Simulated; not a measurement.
A nudged elastic band was laid between two geometries of a periodic cell of 13 atoms, NaCa$_{4}$Cl$_{4}$F$_{4}$ (host CaClF, host structure P4/nmm, interstitial Na).

These are results of DFT PBE, scalar-relativistic, plane waves, PAW, not measurements. Settings: cutoff 420 eV, k mesh 2x2x2, gaussian smearing 0.05 eV, spin collinear.

* movable images: 5
* climbing image: yes
* spring: 5.0 eV/Å²
* optimiser: quadratic models (default)
* start path: IDPP
* force threshold: 0.05 eV/Å
* iteration limit: 80
* end points: relaxed

Image 0:

```xyz
13
Lattice="-3.8940 -3.8940 0.0000 3.8940 -3.8940 0.0000 0.0000 0.0000 6.8180" Properties=species:S:1:pos:R:3
Ca 1.971 -3.870 1.496
Ca 0.163 -1.955 6.090
Cl 1.713 -3.546 4.387
Cl -0.018 -1.956 2.093
F 0.017 -4.008 0.081
F 2.118 -1.947 0.206
Ca -1.932 -3.920 1.488
Ca -0.137 -5.840 5.539
Cl -2.252 -4.267 4.378
Cl 0.111 -5.831 2.523
F 0.005 0.104 0.087
F -1.993 -1.961 -0.273
Na -1.554 -1.968 3.974
```

Image 6:

```xyz
13
Lattice="-3.8940 -3.8940 0.0000 3.8940 -3.8940 0.0000 0.0000 0.0000 6.8180" Properties=species:S:1:pos:R:3
Ca 1.923 -3.899 1.491
Ca -0.005 -2.101 6.093
Cl 1.579 -3.575 4.382
Cl -0.009 -1.922 2.096
F 0.002 -4.056 0.209
F 2.054 -1.945 0.091
Ca -1.923 -3.909 1.495
Ca 0.004 -5.696 5.541
Cl -1.596 -3.656 4.391
Cl 0.015 -5.942 2.526
F -0.007 0.055 -0.263
F -2.057 -1.952 0.081
Na -0.018 -0.385 3.976
```

Problem. What changes between the two ends?

Solution. The atom that moves furthest is Na13, by 2.21 Å.

Problem. Give the energies along the band, and the barrier.

Solution. The run converged. The highest image is number 3 of 0 to 6, 0.40 eV above the ends, which have the same energy within 2 meV. By the program's own check the climbing image is a first-order saddle point (lowest curvatures found: -1.50 and 0.21 eV/Å²). Limits of this set-up: coarse k mesh.

| image | path coordinate (Å) | energy (eV) |
| --- | --- | --- |
| 0 | 0.00 | 0.00 |
| 1 | 0.45 | 0.06 |
| 2 | 0.91 | 0.27 |
| 3 | 1.36 | 0.40 |
| 4 | 1.79 | 0.28 |
| 5 | 2.21 | 0.08 |
| 6 | 2.64 | 0.00 |

Problem. What is the geometry of the highest image?

Solution. 
```xyz
13
Lattice="-3.8940 -3.8940 0.0000 3.8940 -3.8940 0.0000 0.0000 0.0000 6.8180" Properties=species:S:1:pos:R:3
Ca 1.977 -3.923 1.418
Ca 0.132 -2.076 6.213
Cl 1.425 -3.375 4.330
Cl 0.045 -1.995 2.009
F 0.018 -4.094 0.117
F 2.149 -1.961 0.119
Ca -1.925 -3.916 1.556
Ca -0.009 -5.831 5.458
Cl -1.974 -3.873 4.396
Cl 0.039 -5.879 2.538
F 0.001 0.054 -0.045
F -2.000 -1.951 -0.048
Na -0.792 -1.155 4.028
```

Run time: 3.1 min on 2 threads of Arm Neoverse V1, with other jobs on the host, peak memory 1.2 GiB.
